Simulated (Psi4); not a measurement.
**B2NH2OF (SMILES OB1NB1F) at SVWN5/def2-SVP**

Aim: the vertical ionisation energy of B2NH2OF at SVWN5/def2-SVP, from 2 runs. 

The calculation is run with Psi4 1.11.

3 further runs of the same task are left out: 3 set aside as unsound or not needed.

## 1. The structure to begin with

B2NH2OF has 7 atoms, charge 0, and is taken as a singlet. SMILES: `OB1NB1F`. Geometry: relaxed at PBE0-D4/def2-TZVP. This is one conformer, not always the lowest.

Bond lengths: O1–B2 1.347 Å, B2–N3 1.423 Å, B2–B4 1.598 Å, N3–B4 1.403 Å, B4–F5 1.317 Å, O1–H6 0.959 Å, N3–H7 1.012 Å. Angles: O1–B2–N3 134.0°, O1–B2–B4 171.0°, N3–B2–B4 55.0°, B2–N3–B4 68.8°, B2–B4–N3 56.2°, B2–B4–F5 168.4°, N3–B4–F5 135.4°, B2–O1–H6 112.9°, B2–N3–H7 144.6°, B4–N3–H7 146.6°.

## 2. The energy at SVWN5/def2-SVP

Contents of b2fh2no.xyz:

```xyz
7
B2FH2NO
O     -1.276700     0.176400     1.308100
B     -0.379000     0.150200     0.304200
N      0.632200    -0.768200    -0.094800
B      0.587000     0.339700    -0.954100
F      1.250000     0.724100    -2.025300
H     -1.829400     0.960200     1.293400
H      1.077200    -1.650400     0.122900
```

Contents of b2fh2no.py:

```python
import psi4

psi4.set_memory(2200000000)
psi4.set_num_threads(1)
psi4.core.set_output_file('run.log', False)

with open('b2fh2no.xyz') as f:
    atoms = ''.join(f.readlines()[2:])
m = psi4.geometry('0 1\n' + atoms + 'symmetry c1')

psi4.set_options({
    'basis': 'def2-SVP',
    'puream': True,
    'e_convergence': 1e-09,
    'd_convergence': 1e-08,
    'scf_type': 'pk',
    'dft_radial_points': 99,
    'dft_spherical_points': 590,
})

e, wfn = psi4.energy("scf", dft_functional={"name": "SVWN5", "x_functionals": {"LDA_X": {}}, "c_functionals": {"LDA_C_VWN": {}}}, return_wfn=True)
print(f'scf energy: {e:.10f} Eh')
```

Launch:

```sh
python b2fh2no.py
```

run.log:

```text
[...]
  Running in c1 symmetry.
[...]
  Nuclear repulsion =  135.227784647224979
[...]
  Multiplicity = 1
[...]
  Nalpha       = 18
  Nbeta        = 18
[...]
    Number of basis functions: 80
[...]
   @RKS iter   1:  -278.02303484827951    6.02133e-02   1.26133e-02 ADIIS/DIIS
[...]
   @RKS iter  13:  -278.47943204975900   -1.02318e-12   1.00385e-09 DIIS
[...]
    Orbital Energies [Eh]
    ---------------------
    Doubly Occupied:
       1A    -24.097712     2A    -18.631315     3A    -13.873199
       4A     -6.475621     5A     -6.455072     6A     -1.077341
       7A     -0.928458     8A     -0.801407     9A     -0.546613
      10A     -0.513855    11A     -0.476923    12A     -0.402435
      13A     -0.402171    14A     -0.363626    15A     -0.343002
      16A     -0.325071    17A     -0.282462    18A     -0.213830
[...]
  @RKS Final Energy:  -278.47943204975900
   => Energetics <=
    Nuclear Repulsion Energy =            135.2277846472249792
    One-Electron Energy =                -652.6781380940344661
    Two-Electron Energy =                 271.6595117339487047
    DFT Exchange-Correlation Energy =     -32.6885903368982724
    Empirical Dispersion Energy =           0.0000000000000000
    VV10 Nonlocal Energy =                  0.0000000000000000
    Total Energy =                       -278.4794320497589979
[...]
 Multipole Moments:
 ------------------------------------------------------------------------------------
     Multipole            Electronic (a.u.)      Nuclear  (a.u.)        Total (a.u.)
 ------------------------------------------------------------------------------------
 L = 1.  Multiply by 2.5417464519 to convert [e a0] to [Debye]
 Dipole X            :          1.7054718           -1.9078476           -0.2023758
 Dipole Y            :          1.4428552           -1.6539766           -0.2111213
 Dipole Z            :         -3.1330806            3.5364990            0.4034184
 Magnitude           :                                                    0.4982716
[...]
```

On the terminal:

```text
scf energy: -278.4794320498 Eh
```

Wall time 8.1 s (1 thread of AMD EPYC 9B14 (Zen 4), shared host); peak memory 0.48 GiB.

## 3. The doublet cation: energy and forces at USVWN5/def2-SVP

Contents of b2fh2no.py:

```python
import psi4

psi4.set_memory(2200000000)
psi4.set_num_threads(1)
psi4.set_output_file('b2fh2no.out', False)

geom = psi4.geometry("""
1 2
O
B 1 1.346984
N 2 1.42309 1 134.03307
B 3 1.402812 2 68.84864 1 -179.96935
F 4 1.317119 3 135.43543 2 179.94514
H 1 0.959185 2 112.86082 3 -179.97154
H 3 1.011778 4 146.57393 5 -0.03953
symmetry c1
no_reorient
no_com
""")

options = {'basis': 'def2-SVP', 'reference': 'uks', 'puream': True, 'e_convergence': 1e-09, 'd_convergence': 1e-08, 'scf_type': 'pk', 'dft_radial_points': 99, 'dft_spherical_points': 590, 'maxiter': 100}
psi4.set_options(options)

result, w = psi4.gradient("scf", dft_functional={"name": "SVWN5", "x_functionals": {"LDA_X": {}}, "c_functionals": {"LDA_C_VWN": {}}}, molecule=geom, return_wfn=True)
psi4.oeprop(w, "QUADRUPOLE", "MULLIKEN_CHARGES", "WIBERG_LOWDIN_INDICES", title="SCF")
print('gradient / Eh bohr^-1')
print(result.np.round(6))
print(f'energy = {w.energy():.10f} Eh')
```

Launch:

```sh
python b2fh2no.py
```

b2fh2no.out (excerpt; [...] marks lines left out):

```text
[...]
  Running in c1 symmetry.
[...]
  Nuclear repulsion =  135.227790667686122
[...]
  Multiplicity = 2
[...]
  Nalpha       = 18
  Nbeta        = 17
[...]
    Number of basis functions: 80
[...]
   @UKS iter   1:  -277.80397473921505    2.79274e-01   1.09498e-02 DIIS/ADIIS
[...]
   @UKS iter  14:  -278.12611113635211   -1.53477e-12   4.22650e-09 DIIS
[...]
   @S^2 Observed:                7.512131878E-01
[...]
  @UKS Final Energy:  -278.12611113635211
   => Energetics <=
    Nuclear Repulsion Energy =            135.2277906676861221
    One-Electron Energy =                -642.9700271151941706
    Two-Electron Energy =                 261.9312641032150850
    DFT Exchange-Correlation Energy =     -32.3151387920591660
    Empirical Dispersion Energy =           0.0000000000000000
    VV10 Nonlocal Energy =                  0.0000000000000000
    Total Energy =                       -278.1261111363521081
[...]
  -Total Gradient:
     Atom            X                  Y                   Z
    ------   -----------------  -----------------  -----------------
       1        0.000013329026    -0.005395579671    -0.061276581148
       2       -0.000039297118     0.072165615082     0.095578428094
       3        0.000010535250    -0.089194547754     0.015265383324
       4        0.000104810602     0.025032209712    -0.114432757360
       5       -0.000063442568    -0.001152944138     0.043629865149
       6       -0.000015089267    -0.021762622743     0.024733539226
       7       -0.000010890158     0.020313504856    -0.003503084439
[...]
 Multipole Moments:
 ------------------------------------------------------------------------------------
     Multipole            Electronic (a.u.)      Nuclear  (a.u.)        Total (a.u.)
 ------------------------------------------------------------------------------------
[...]
  Mulliken Charges: (a.u.)
   Center  Symbol    Alpha    Beta     Spin     Total
       1     O     4.03009  3.90421  0.12588  0.06570
       2     B     2.63967  2.33075  0.30892  0.02958
       3     N     3.44041  3.39675  0.04367  0.16284
       4     B     2.63002  2.25812  0.37190  0.11187
       5     F     4.49087  4.39712  0.09375  0.11200
       6     H     0.36474  0.36159  0.00316  0.27367
       7     H     0.40420  0.35147  0.05273  0.24434
   Total alpha = 18.00000, Total beta = 17.00000, Total charge =  1.00000
  Wiberg Bond Indices using Orthogonal Lowdin Orbitals:
[...]
```

On the terminal:

```text
gradient / Eh bohr^-1
[[ 1.30000e-05 -5.39600e-03 -6.12770e-02]
 [-3.90000e-05  7.21660e-02  9.55780e-02]
 [ 1.10000e-05 -8.91950e-02  1.52650e-02]
 [ 1.05000e-04  2.50320e-02 -1.14433e-01]
 [-6.30000e-05 -1.15300e-03  4.36300e-02]
 [-1.50000e-05 -2.17630e-02  2.47340e-02]
 [-1.10000e-05  2.03140e-02 -3.50300e-03]]
energy = -278.1261111364 Eh
```

It took 16 s on 1 thread of AMD EPYC 9B14 (Zen 4), shared host; peak memory 0.49 GiB.

## 4. Outcome

Level: SVWN5/def2-SVP.

| quantity | value |
| --- | --- |
| singlet B2NH2OF: total energy | -278.47943 Eh |
| singlet B2NH2OF: dipole moment | 1.27 D |
| singlet B2NH2OF: HOMO energy | -5.82 eV |
| singlet B2NH2OF: LUMO energy | -0.72 eV |
| singlet B2NH2OF: HOMO–LUMO gap | 5.10 eV |
| doublet cation: total energy | -278.12611 Eh |
| doublet cation: HOMO energy (highest over α and β) | -14.47 eV |
| doublet cation: LUMO energy (lowest over α and β) | -13.37 eV |
| doublet cation: ⟨S²⟩ | 0.751 |
| doublet cation: largest force on an atom | 6.158 eV/Å |
| vertical ionisation energy (to the doublet cation) | 9.614 eV |

What this shows: Removing an electron at fixed nuclei costs 9.61 eV (222 kcal/mol). The negative HOMO energy of the first species, 5.82 eV, lies 3.80 eV below that difference.
